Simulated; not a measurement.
# Zr2Ti: a trial structure relaxed, part 2 of 2

Where does Zr2Ti go from the start given, CaCl2 type (Pnnm, No. 58)?

DFT PBE, scalar-relativistic, plane waves, PAW.

### Step 4. The relaxation

File input.yaml:

```yaml
crystal:
  lattice:
    - [-1.4970371604, 2.5708313546, 4.2665402768]
    - [1.4970371604, -2.5708313546, 4.2665402768]
    - [1.4970371604, 2.5708313546, -4.2665402768]
  atoms:
    - { symbol: Zr, position: [0.6856348693, 0.1856348693, 0.5] }
    - { symbol: Zr, position: [0.3143651307, 0.8143651307, 0.5] }
    - { symbol: Ti, position: [0.0, 0.0, 0.0] }
basis:
  ecutwfc: 420
kpoints:
  mp_grid: { grid: [18, 18, 18] }
hamiltonian:
  xc: pbe
scf:
  occupations: { method: gaussian, width: 0.1 }
output:
  forces: true
  stress: true
  eigenvalues: true
relax:
  adjacent_minimum: "off"
  f_tol: 0.01
  max_steps: 80
  cell: { stress_tol: 0.05 }
```

Command:

```
> dft run input.yaml --threads 1 --pin off --max-ram 2560MiB --backend cpu --events-out ev --progress --plain --runs-dir out
```

Standard output:

```text
Warning: RAYON_NUM_THREADS=1 ignored (pool sized by the plan → 1); use --threads N
Engine: dft, aarch64-unknown-linux-gnu
Pseudopotentials: kind: paw
Pseudopotential: Zr, paw, valence charge 12, recommended cutoff 420 eV (normal), Zr.paw
Pseudopotential: Ti, paw, valence charge 12, recommended cutoff 420 eV (normal), Ti.paw
Functional definition: PBE
  parameter kappa = 0.804
  parameter beta = 0.06672455060314922
  exchange = pbe_x(kappa = kappa, mu = beta*pi^2/3)
  correlation = pbe_c(beta = beta)
Crystal: 3 atoms, lattice volume = 65.681 Å³
Basis set: ecut = 420 eV, 1251 PW (Γ), exchange–correlation on 72×72×72 points (8 copies of the dense FFT grid, shifted against one another)
Bands: 22, of which v1, the nominal top of the filled ones, is band 18 counted from 1 (17 counted from 0)
Symmetry: 8 space group operations
Space group: Immm (ITA 71), of the structure as read, at distance tolerance 4.0e-5 Å
k-points: 865 of 5832
Non-local potential: Zr, projectors of the file, l = 0: 3, l = 1: 2, l = 2: 2, l = 3: 2
Non-local potential: Ti, projectors of the file, l = 0: 3, l = 1: 2, l = 2: 3, l = 3: 1
PAW form: soft (Blöchl's): semilocal exchange-correlation on the pseudo side does not see the compensation charge
PAW one-centre angular grid: Zr, 590 points (default); XC on 64 Gauss nodes
PAW one-centre angular grid: Ti, 590 points (default); XC on 64 Gauss nodes
Initial density: superposition of atomic densities (neutral atoms: chi_scale 0, normalization atom), corrected by the library's trained network
Initial wavefunctions: pseudopotential atomic-orbital guess
Functional: x = pbe(κ = 0.804, μ = 0.2195149727645171), c = pbe(β = 0.06672455060314922)
SCF iter   1: F=—  HF=-10866.671074 eV  |F-HF|=—  |Δ(HF+E_count)|=         —  Δρ=4.26e-3  dr2=7.32e-3  ethr=1.77e-3  ⟨swp⟩=4.0  Hψ=67395  notcnv=0
preconditioner: auto → Kerker (q_TF=auto, 2.468 Å⁻¹)  [metal: Δε(μ)=0.001 eV  Ē_g=2.434 eV  σ=0.100 eV  W_gap=0.00  n_scr=16 (ndim 8)  ℏωp=15.9 eV  f_vac=0.000  D(μ)=4.17/eV (n_scr^D=46)]
SCF iter   2: F=—  HF=-10866.670721 eV  |F-HF|=—  |Δ(HF+E_count)|=   3.53e-4  Δρ=2.29e-3  dr2=2.45e-3  ethr=2.03e-5  ⟨swp⟩=2.3  Hψ=33381  notcnv=0
SCF iter   3: F=—  HF=-10866.670792 eV  |F-HF|=—  |Δ(HF+E_count)|=   7.00e-5  Δρ=3.84e-4  dr2=1.01e-4  ethr=6.81e-6  ⟨swp⟩=2.2  Hψ=24564  notcnv=0
SCF iter   4: F=—  HF=-10866.670787 eV  |F-HF|=—  |Δ(HF+E_count)|=   4.56e-6  Δρ=6.90e-5  dr2=3.03e-6  ethr=2.80e-7  ⟨swp⟩=2.2  Hψ=24942  notcnv=0
SCF iter   5: F=—  HF=-10866.670791 eV  |F-HF|=—  |Δ(HF+E_count)|=   4.14e-6  Δρ=1.85e-5  dr2=2.58e-7  ethr=8.41e-9  ⟨swp⟩=2.4  Hψ=29325  notcnv=0
SCF iter   6: F=-10866.670791 eV  HF=-10866.670791 eV  |F-HF|=1.57e-8  |Δ(HF+E_count)|=   1.22e-8  Δρ=5.99e-6  dr2=2.90e-8  ethr=2.78e-10  ⟨swp⟩=4.3  Hψ=63549  notcnv=0
SCF 1 converged in 6 iterations: F = -10866.670791 eV  dr2 = 2.90e-8
relax step   1: F+E_penalty+E_count = -10866.67079108 eV  Δ(F+E_penalty+E_count) = +0.000e0 eV  max|allowed force component| = 1.701e-2 eV/Å  Δτ_max = 0.0000 Å  P = -0.227 GPa  Ω = 65.681 Å³  (6 SCF iters, dr2 threshold 1.00e-7 eV, accepted)
Crystal: 3 atoms, lattice volume = 65.294 Å³
Initial density: handed on by an earlier stage of this run
Initial wavefunctions: those handed on with the density
iter 1 solved again at ethr=1.03e-5 eV; its pass at ethr=3.10e-3 eV (dr2=3.70e-3 eV) is discarded
SCF iter   1: F=—  HF=-10866.671950 eV  |F-HF|=—  |Δ(HF+E_count)|=         —  Δρ=1.51e-3  dr2=3.65e-3  ethr=1.03e-5  ⟨swp⟩=1.0  Hψ=106376  notcnv=0
preconditioner: auto → Kerker (q_TF=auto, 2.471 Å⁻¹)  [metal: Δε(μ)=0.002 eV  Ē_g=2.451 eV  σ=0.100 eV  W_gap=0.01  n_scr=16 (ndim 8)  ℏωp=15.9 eV  f_vac=0.000  D(μ)=4.21/eV (n_scr^D=46)]
SCF iter   2: F=—  HF=-10866.671709 eV  |F-HF|=—  |Δ(HF+E_count)|=   2.41e-4  Δρ=6.00e-4  dr2=5.48e-4  ethr=1.01e-5  ⟨swp⟩=1.0  Hψ=19056  notcnv=0
SCF iter   3: F=—  HF=-10866.671650 eV  |F-HF|=—  |Δ(HF+E_count)|=   5.91e-5  Δρ=1.28e-4  dr2=1.53e-5  ethr=1.52e-6  ⟨swp⟩=1.7  Hψ=20107  notcnv=0
SCF iter   4: F=—  HF=-10866.671649 eV  |F-HF|=—  |Δ(HF+E_count)|=   7.29e-7  Δρ=2.58e-5  dr2=7.43e-7  ethr=4.26e-8  ⟨swp⟩=2.0  Hψ=23303  notcnv=0
iter 5 did not close the SCF: its close was put off for the readings that it lacked (scf_convergence_deferred on its scf_iter line)
SCF iter   5: F=-10866.671649 eV  HF=-10866.671649 eV  |F-HF|=2.00e-8  |Δ(HF+E_count)|=   1.02e-7  Δρ=7.44e-6  dr2=4.02e-8  ethr=2.06e-9  ⟨swp⟩=2.0  Hψ=22679  notcnv=0
SCF iter   6: F=-10866.671649 eV  HF=-10866.671649 eV  |F-HF|=4.66e-10  |Δ(HF+E_count)|=   3.77e-9  Δρ=1.52e-6  dr2=1.29e-9  ethr=1.12e-10  ⟨swp⟩=2.0  Hψ=59507  notcnv=0
the search or the solves at the SCF's close seem to have found levels that the self-consistency loop had missed (the run counts 1). By its estimate they hold under 1e-12 electrons; where the run keeps them, the occupations were computed again with them
SCF 2 converged in 6 iterations: F = -10866.671649 eV  dr2 = 1.29e-9
relax step   2: F+E_penalty+E_count = -10866.67164881 eV  Δ(F+E_penalty+E_count) = -8.577e-4 eV  max|allowed force component| = 2.749e-3 eV/Å  Δτ_max = 0.0054 Å  P = +0.226 GPa  Ω = 65.294 Å³  energy of the carried Pulay correction = +4.021e-5 eV  (6 SCF iters, dr2 threshold 3.00e-7 eV, accepted)
Crystal: 3 atoms, lattice volume = 65.502 Å³
Basis set: ecut = 420 eV, 1259 PW (Γ), exchange–correlation on 72×72×72 points (8 copies of the dense FFT grid, shifted against one another)
iter 1 solved again at ethr=8.91e-7 eV; its pass at ethr=3.10e-3 eV (dr2=3.21e-4 eV) is discarded
SCF iter   1: F=—  HF=-10866.671877 eV  |F-HF|=—  |Δ(HF+E_count)|=         —  Δρ=4.85e-4  dr2=3.61e-4  ethr=8.91e-7  ⟨swp⟩=2.0  Hψ=105392  notcnv=0
preconditioner: auto → Kerker (q_TF=auto, 2.469 Å⁻¹)  [metal: Δε(μ)=0.003 eV  Ē_g=2.441 eV  σ=0.100 eV  W_gap=0.01  n_scr=16 (ndim 8)  ℏωp=15.9 eV  f_vac=0.000  D(μ)=4.25/eV (n_scr^D=46)]
SCF iter   2: F=—  HF=-10866.671851 eV  |F-HF|=—  |Δ(HF+E_count)|=   2.62e-5  Δρ=1.66e-4  dr2=4.28e-5  ethr=8.91e-7  ⟨swp⟩=1.2  Hψ=19168  notcnv=0
SCF iter   3: F=—  HF=-10866.671847 eV  |F-HF|=—  |Δ(HF+E_count)|=   3.93e-6  Δρ=4.26e-5  dr2=1.91e-6  ethr=1.19e-7  ⟨swp⟩=1.2  Hψ=19186  notcnv=0
iter 4 did not close the SCF: its close was put off for the readings that it lacked (scf_convergence_deferred on its scf_iter line)
SCF iter   4: F=-10866.671847 eV  HF=-10866.671847 eV  |F-HF|=7.76e-8  |Δ(HF+E_count)|=   3.97e-7  Δρ=9.86e-6  dr2=1.05e-7  ethr=5.30e-9  ⟨swp⟩=2.0  Hψ=22067  notcnv=0
iter 5 did not close the SCF: its close was put off for the readings that it lacked (scf_convergence_deferred on its scf_iter line)
SCF iter   5: F=-10866.671847 eV  HF=-10866.671847 eV  |F-HF|=1.40e-9  |Δ(HF+E_count)|=   8.95e-9  Δρ=2.09e-6  dr2=2.94e-9  ethr=2.92e-10  ⟨swp⟩=2.0  Hψ=24885  notcnv=0
SCF iter   6: F=-10866.671847 eV  HF=-10866.671847 eV  |F-HF|=8.00e-11  |Δ(HF+E_count)|=  1.91e-10  Δρ=5.38e-7  dr2=1.39e-10  ethr=8.16e-12  ⟨swp⟩=1.6  Hψ=53471  notcnv=0
SCF 3 converged in 6 iterations: F = -10866.671847 eV  dr2 = 1.39e-10
relax step   3: F+E_penalty+E_count = -10866.67184690 eV  Δ(F+E_penalty+E_count) = -1.981e-4 eV  max|allowed force component| = 2.204e-3 eV/Å  Δτ_max = 0.0003 Å  P = -0.054 GPa  Ω = 65.502 Å³  energy of the carried Pulay correction = +1.856e-5 eV  (6 SCF iters, dr2 threshold 3.00e-7 eV, accepted)
Crystal: 3 atoms, lattice volume = 65.474 Å³
iter 1 solved again at ethr=3.32e-8 eV; its pass at ethr=3.10e-3 eV (dr2=1.20e-5 eV) is discarded
SCF iter   1: F=—  HF=-10866.671878 eV  |F-HF|=—  |Δ(HF+E_count)|=         —  Δρ=1.15e-4  dr2=1.44e-5  ethr=3.32e-8  ⟨swp⟩=2.0  Hψ=105185  notcnv=0
preconditioner: auto → Kerker (q_TF=auto, 2.469 Å⁻¹)  [metal: Δε(μ)=0.002 eV  Ē_g=2.443 eV  σ=0.100 eV  W_gap=0.01  n_scr=16 (ndim 8)  ℏωp=15.9 eV  f_vac=0.000  D(μ)=4.23/eV (n_scr^D=46)]
SCF iter   2: F=—  HF=-10866.671880 eV  |F-HF|=—  |Δ(HF+E_count)|=   2.01e-6  Δρ=5.80e-5  dr2=3.28e-6  ethr=3.32e-8  ⟨swp⟩=1.0  Hψ=19043  notcnv=0
SCF iter   3: F=—  HF=-10866.671879 eV  |F-HF|=—  |Δ(HF+E_count)|=   7.45e-7  Δρ=1.34e-5  dr2=2.01e-7  ethr=9.11e-9  ⟨swp⟩=1.5  Hψ=20350  notcnv=0
iter 4 did not close the SCF: its close was put off for the readings that it lacked (scf_convergence_deferred on its scf_iter line)
SCF iter   4: F=-10866.671879 eV  HF=-10866.671879 eV  |F-HF|=4.20e-9  |Δ(HF+E_count)|=   5.75e-8  Δρ=3.21e-6  dr2=9.13e-9  ethr=5.59e-10  ⟨swp⟩=1.9  Hψ=21413  notcnv=0
iter 5 did not close the SCF: its close was put off for the readings that it lacked (scf_convergence_deferred on its scf_iter line)
SCF iter   5: F=-10866.671879 eV  HF=-10866.671879 eV  |F-HF|=2.00e-10  |Δ(HF+E_count)|=   1.20e-9  Δρ=8.36e-7  dr2=4.75e-10  ethr=2.53e-11  ⟨swp⟩=2.1  Hψ=26158  notcnv=0
SCF iter   6: F=-10866.671879 eV  HF=-10866.671879 eV  |F-HF|=0.00e0  |Δ(HF+E_count)|=  5.09e-11  Δρ=1.90e-7  dr2=1.55e-11  ethr=1.32e-12  ⟨swp⟩=1.4  Hψ=55045  notcnv=0
SCF 4 converged in 6 iterations: F = -10866.671879 eV  dr2 = 1.55e-11
relax step   4: F+E_penalty+E_count = -10866.67187885 eV  Δ(F+E_penalty+E_count) = -3.195e-5 eV  max|allowed force component| = 3.258e-3 eV/Å  Δτ_max = 0.0003 Å  P = -0.005 GPa  Ω = 65.474 Å³  energy of the carried Pulay correction = +2.148e-5 eV  (6 SCF iters, dr2 threshold 4.25e-8 eV, accepted)
Initial wavefunctions: pseudopotential atomic-orbital guess (no wavefunctions were taken with the density)
iter 1 solved again at ethr=1.61e-8 eV; its pass at ethr=3.10e-3 eV (dr2=5.79e-6 eV) is discarded
SCF iter   1: F=—  HF=-10866.671851 eV  |F-HF|=—  |Δ(HF+E_count)|=         —  Δρ=3.53e-5  dr2=2.00e-8  ethr=1.61e-8  ⟨swp⟩=3.0  Hψ=129093  notcnv=0
preconditioner: auto → Kerker (q_TF=auto, 2.469 Å⁻¹)  [metal: Δε(μ)=0.003 eV  Ē_g=2.443 eV  σ=0.100 eV  W_gap=0.01  n_scr=16 (ndim 8)  ℏωp=15.9 eV  f_vac=0.000  D(μ)=4.23/eV (n_scr^D=46)]
SCF iter   2: F=—  HF=-10866.671856 eV  |F-HF|=—  |Δ(HF+E_count)|=   5.45e-6  Δρ=1.79e-5  dr2=5.15e-9  ethr=5.57e-11  ⟨swp⟩=2.0  Hψ=31974  notcnv=0
iter 3 did not close the SCF: its close was put off for the readings that it lacked (scf_convergence_deferred on its scf_iter line)
SCF iter   3: F=-10866.671857 eV  HF=-10866.671857 eV  |F-HF|=2.36e-11  |Δ(HF+E_count)|=   6.30e-7  Δρ=2.57e-7  dr2=2.66e-11  ethr=1.43e-11  ⟨swp⟩=1.2  Hψ=21062  notcnv=0
iter 4 did not close the SCF: its close was put off for the readings that it lacked (scf_convergence_deferred on its scf_iter line)
SCF iter   4: F=-10866.671857 eV  HF=-10866.671857 eV  |F-HF|=1.82e-12  |Δ(HF+E_count)|=  4.00e-11  Δρ=7.47e-8  dr2=2.19e-12  ethr=1.00e-12  ⟨swp⟩=1.0  Hψ=19030  notcnv=0
iter 5 did not close the SCF: its close was put off for the readings that it lacked (scf_convergence_deferred on its scf_iter line)
SCF iter   5: F=-10866.671857 eV  HF=-10866.671857 eV  |F-HF|=5.46e-12  |Δ(HF+E_count)|=  5.46e-12  Δρ=1.11e-8  dr2=5.40e-14  ethr=1.00e-12  ⟨swp⟩=1.0  Hψ=19030  notcnv=0
iter 6 did not close the SCF: its close was put off for the readings that it lacked (scf_convergence_deferred on its scf_iter line)
SCF iter   6: F=-10866.671857 eV  HF=-10866.671857 eV  |F-HF|=3.64e-12  |Δ(HF+E_count)|=  3.64e-12  Δρ=2.73e-9  dr2=6.40e-15  ethr=1.00e-12  ⟨swp⟩=1.0  Hψ=19030  notcnv=0
SCF iter   7: F=-10866.671857 eV  HF=-10866.671857 eV  |F-HF|=0.00e0  |Δ(HF+E_count)|=    0.00e0  Δρ=7.00e-10  dr2=3.22e-16  ethr=1.00e-12  ⟨swp⟩=2.2  Hψ=56688  notcnv=0
SCF 5 converged in 7 iterations: F = -10866.671857 eV  dr2 = 3.22e-16
relax step   5: F+E_penalty+E_count = -10866.67185704 eV  Δ(F+E_penalty+E_count) = +2.181e-5 eV  max|allowed force component| = 3.261e-3 eV/Å  Δτ_max = 0.0000 Å  P = -0.005 GPa  Ω = 65.474 Å³  stress off target by 1.68e-2 GPa  SCF on the basis re-selected at this cell (its energy is not comparable with the rows above)  (7 SCF iters)
basis re-selected at this cell: Δ(F+E_penalty+E_count) = +2.181e-5 eV, ΔP = +0.000 GPa vs the last step (what re-selecting the basis moved, of the pressure what is left beyond the Pulay correction that the steps carried, after the strain that the cell walked since its last selection, with what the two solves' SCF thresholds leave and, on support functions, any second-order correction that the steps lacked; it is no measure of the basis error at this ecutwfc). This SCF's stress stands 1.68e-2 GPa from its target on what of the cell is left free (relax.cell.stress_tol is 5.00e-2 GPa) and its largest allowed force component is 3.26e-3 eV/Å (relax.f_tol is 1.00e-2 eV/Å): within both
SCF converged after 7 iterations
Free energy (F): -10866.671857 eV
Harris-Foulkes:  -10866.671857 eV  (|F-HF|=0.00e0)
Internal energy: -10866.650701 eV  (E = F + TS)
E sigma→0 (E₀):  -10866.661279 eV
Entropy (-TS):   -0.021156 eV (-7.052 meV/atom)
Fermi energy:    13.248238 eV
--- Per-component energies (eV) ---
  E_band       = -363.550064
  E_kinetic    = 938.168152
  E_local      = -2175.223903  (includes V_loc(G=0)·N_el)
  E_nonlocal   = 170.746157
  E_hartree    = 769.112799
  E_xc         = -420.038521
  E_vxc        = -502.827504  (∫ρ·V_xc dr)
  E_paw        = -6956.300783  (= ΣΔE_a)
  E_vpaw       = -332.638732  (= ΣTr[D̂ρ^β])
  E_aug_tail   = 0.000168  (compensation charges beyond the density's cutoff)
  E_ewald      = -3193.114771
  E_smearing   = -0.021156  (= −TS)
  E_closure    = -0.000000  (closes the sum)
  Σ components = -10866.671857   (vs F -10866.671857, Δ=0.00e0)
--- Forces (eV/Å), atoms counted from 1 ---
  atom   1  Zr     0.00000000    -0.00000000    -0.00326059
  atom   2  Zr     0.00000000     0.00000000     0.00326059
  atom   3  Ti     0.00000000     0.00000000    -0.00000000
  max |Σ_I F_I| component: 8.67e-19 eV/Å
--- Stress (GPa, compression-positive) ---
       -0.006139      -0.000000       0.000000
       -0.000000      -0.016779       0.000000
        0.000000       0.000000       0.007510
  P = ⅓ Tr σ = -0.0051 GPa (-0.051 kbar)
--- Band table (eV; the first three rows and the last of 865) ---
  k-point 0: bands = ["-43.5124", "-35.2155", "-35.0795", "-19.8133", "-19.7394", "-19.6504", "-13.5519", "-13.3928", "-13.0562", "-12.8752", "-12.8187", "-12.6832", "7.7516", "11.4948", "11.9769", "11.9945", "12.9499", "13.1356", "13.2605", "13.7203", "14.6695", "14.7208"]
  k-point 1: bands = ["-43.5115", "-35.2108", "-35.0780", "-19.8124", "-19.7384", "-19.6587", "-13.5401", "-13.3907", "-13.0535", "-12.8813", "-12.8446", "-12.7155", "7.8479", "11.6020", "11.7918", "12.1884", "12.9939", "13.0034", "13.3207", "13.7152", "14.6571", "14.7234"]
  k-point 2: bands = ["-43.5089", "-35.1971", "-35.0736", "-19.8096", "-19.7355", "-19.6825", "-13.5064", "-13.3847", "-13.0497", "-12.9141", "-12.9046", "-12.8015", "8.1280", "11.6347", "11.9032", "12.3304", "12.8122", "13.1195", "13.2945", "13.7505", "14.5710", "14.7637"]
  k-point 864: bands = ["-43.5121", "-35.1892", "-35.1073", "-19.8162", "-19.7320", "-19.6508", "-13.5686", "-13.3687", "-13.0965", "-12.8494", "-12.8406", "-12.6597", "9.8792", "10.1851", "10.5206", "11.7872", "12.5110", "13.6870", "13.7004", "14.0637", "14.4150", "14.8759"]
--- Relaxed structure (4 steps of the walk, 4 accepted, 1 SCFs on fresh bases) ---
  F+E_penalty+E_count = -10866.67185704 eV   max|allowed force component| = 3.261e-3 eV/Å   (the final SCF, on the basis selected at the relaxed cell)
  cell:  # Å, volume = 65.4739 Å³
    - [-1.4925495141193994, 2.5587689194257, 4.285963131641655]
    - [1.4925495141193994, -2.5587689194257, 4.285963131641655]
    - [1.4925495141193994, 2.5587689194257, -4.285963131641655]
  atoms:
    - { symbol: Zr, position: [0.6850094888049344, 0.18500948880493448, 0.5] }
    - { symbol: Zr, position: [0.31499051119506555, 0.8149905111950655, 0.5] }
    - { symbol: Ti, position: [2.117645098342382e-21, 2.117645098342382e-21, 0.0] }
```

Run time: 6.5 min. Hardware: 1 thread of Arm Neoverse V1, shared host; peak memory 1.2 GiB.

The steps of the relaxation:

```
step  energy from step 1 (eV/cell)  largest force component (eV/Å)  pressure (GPa)  volume (Å³)
   1                        0.0000                          0.0170           -0.23        65.68
   2                       -0.0009                          0.0027            0.23        65.29
   3                       -0.0011                          0.0022           -0.05        65.50
   4                       -0.0011                          0.0033           -0.01        65.47
   5                       -0.0011                          0.0033           -0.01        65.47
```

Step 1 is the start. Step 5 repeats the geometry before it on a plane-wave basis chosen anew for that cell, so its energy need not be comparable with the rows above.

Lengths and angles in the start's conventional setting:

|  | before | after | change |
| --- | --- | --- | --- |
| a (Å) | 2.994 | 2.985 | -0.3 % |
| b (Å) | 5.142 | 5.118 | -0.5 % |
| c (Å) | 8.533 | 8.572 | +0.5 % |
| volume (Å³/atom) | 21.89 | 21.82 | -0.3 % |
| shortest distance (Å) | 2.994 | 2.985 | -0.3 % |
| space group (0.01 Å) | Immm | Immm | same |

Forces and stress were held to the start's 8 operations: a distortion of lower symmetry was not tested.

### Step 5. Variant: ecutrho_ratio 9, mp_grid.grid [22, 22, 22]

File input.yaml:

```yaml
crystal:
  lattice:
    - [-1.4925495141, 2.5587689194, 4.2859631316]
    - [1.4925495141, -2.5587689194, 4.2859631316]
    - [1.4925495141, 2.5587689194, -4.2859631316]
  atoms:
    - { symbol: Zr, position: [0.6850094888, 0.1850094888, 0.5] }
    - { symbol: Zr, position: [0.3149905112, 0.8149905112, 0.5] }
    - { symbol: Ti, position: [0.0, 0.0, 0.0] }
basis:
  ecutwfc: 420
  ecutrho_ratio: 9
kpoints:
  mp_grid: { grid: [22, 22, 22] }
hamiltonian:
  xc: pbe
scf:
  occupations: { method: gaussian, width: 0.1 }
output:
  forces: true
  eigenvalues: true
  stress: true
```

Command:

```
> dft run input.yaml --threads 1 --pin off --max-ram 2560MiB --backend cpu --events-out ev --progress --plain --runs-dir out
```

Standard output (excerpt; [...] marks lines left out):

```text
Warning: RAYON_NUM_THREADS=1 ignored (pool sized by the plan → 1); use --threads N
[...]
Pseudopotentials: kind: paw
Pseudopotential: Zr, paw, valence charge 12, recommended cutoff 420 eV (normal), Zr.paw
Pseudopotential: Ti, paw, valence charge 12, recommended cutoff 420 eV (normal), Ti.paw
Functional definition: PBE
[...]
Crystal: 3 atoms, lattice volume = 65.474 Å³
Basis set: ecut = 420 eV, 1259 PW (Γ), exchange–correlation on 108×108×108 points (8 copies of the dense FFT grid, shifted against one another)
Bands: 22, of which v1, the nominal top of the filled ones, is band 18 counted from 1 (17 counted from 0)
Symmetry: 8 space group operations
Space group: Immm (ITA 71), of the structure as read, at distance tolerance 4.0e-5 Å
k-points: 1530 of 10648
[...]
SCF iter   1: F=—  HF=-10866.671937 eV  |F-HF|=—  |Δ(HF+E_count)|=         —  Δρ=4.22e-3  dr2=6.96e-3  ethr=1.77e-3  ⟨swp⟩=4.0  Hψ=119211  notcnv=0
[...]
SCF iter   6: F=-10866.671663 eV  HF=-10866.671663 eV  |F-HF|=1.59e-8  |Δ(HF+E_count)|=   1.25e-8  Δρ=5.77e-6  dr2=2.76e-8  ethr=2.78e-10  ⟨swp⟩=4.1  Hψ=108242  notcnv=0
[...]
SCF converged after 6 iterations
Free energy (F): -10866.671663 eV
[...]
E sigma→0 (E₀):  -10866.660852 eV
Entropy (-TS):   -0.021622 eV (-7.207 meV/atom)
Fermi energy:    13.249207 eV
[...]
--- Forces (eV/Å), atoms counted from 1 ---
  atom   1  Zr     0.00000000     0.00000000    -0.00162753
  atom   2  Zr     0.00000000     0.00000000     0.00162753
  atom   3  Ti     0.00000000     0.00000000     0.00000000
[...]
--- Stress (GPa, compression-positive) ---
       -0.009045       0.000000       0.000000
        0.000000      -0.032697       0.000000
        0.000000       0.000000       0.011534
  P = ⅓ Tr σ = -0.0101 GPa (-0.101 kbar)
--- Band table (eV; the first three rows and the last of 1530) ---
[... band rows left out ...]
[...]
```

Wall time 1.9 min (1 thread of Arm Neoverse V1, shared host); peak memory 1.8 GiB.

```csv
run,ending,energy change,pressure (GPa),gap (eV),force (eV/Å),cycles,time
step 4,converged,0,0.0,0.00,0.00,-,6.5 min
variant,converged,+0.1 meV/atom,0.0,0.00,0.00,6,1.9 min
```

Changing the numerical grids and k-point mesh leaves the energy as it was (+0.1 meV/atom).

### Step 6. Results

What follows sums up all 2 parts. Changes of volume or cell count from the first structure of part 1.

Formation energies count from the elements, computed with the same settings in runs not shown here.

```
                          quantity                                                                      value
               cell (conventional)  a = 2.985 Å, b = 5.118 Å, c = 8.572 Å, α = 90.00°, β = 90.00°, γ = 90.00°
                       space group                                                              Immm (No. 71)
                            volume                                                              21.82 Å³/atom
                   gap on the mesh                                                               none (metal)
formation energy from the elements                                                             +0.225 eV/atom
```

**Reading.** The structure ended in another space group than at the start: Pnnm to Immm. The formation energy of +0.23 eV/atom is positive, so the elements lie lower than this structure; another structure of the compound can lie lower.
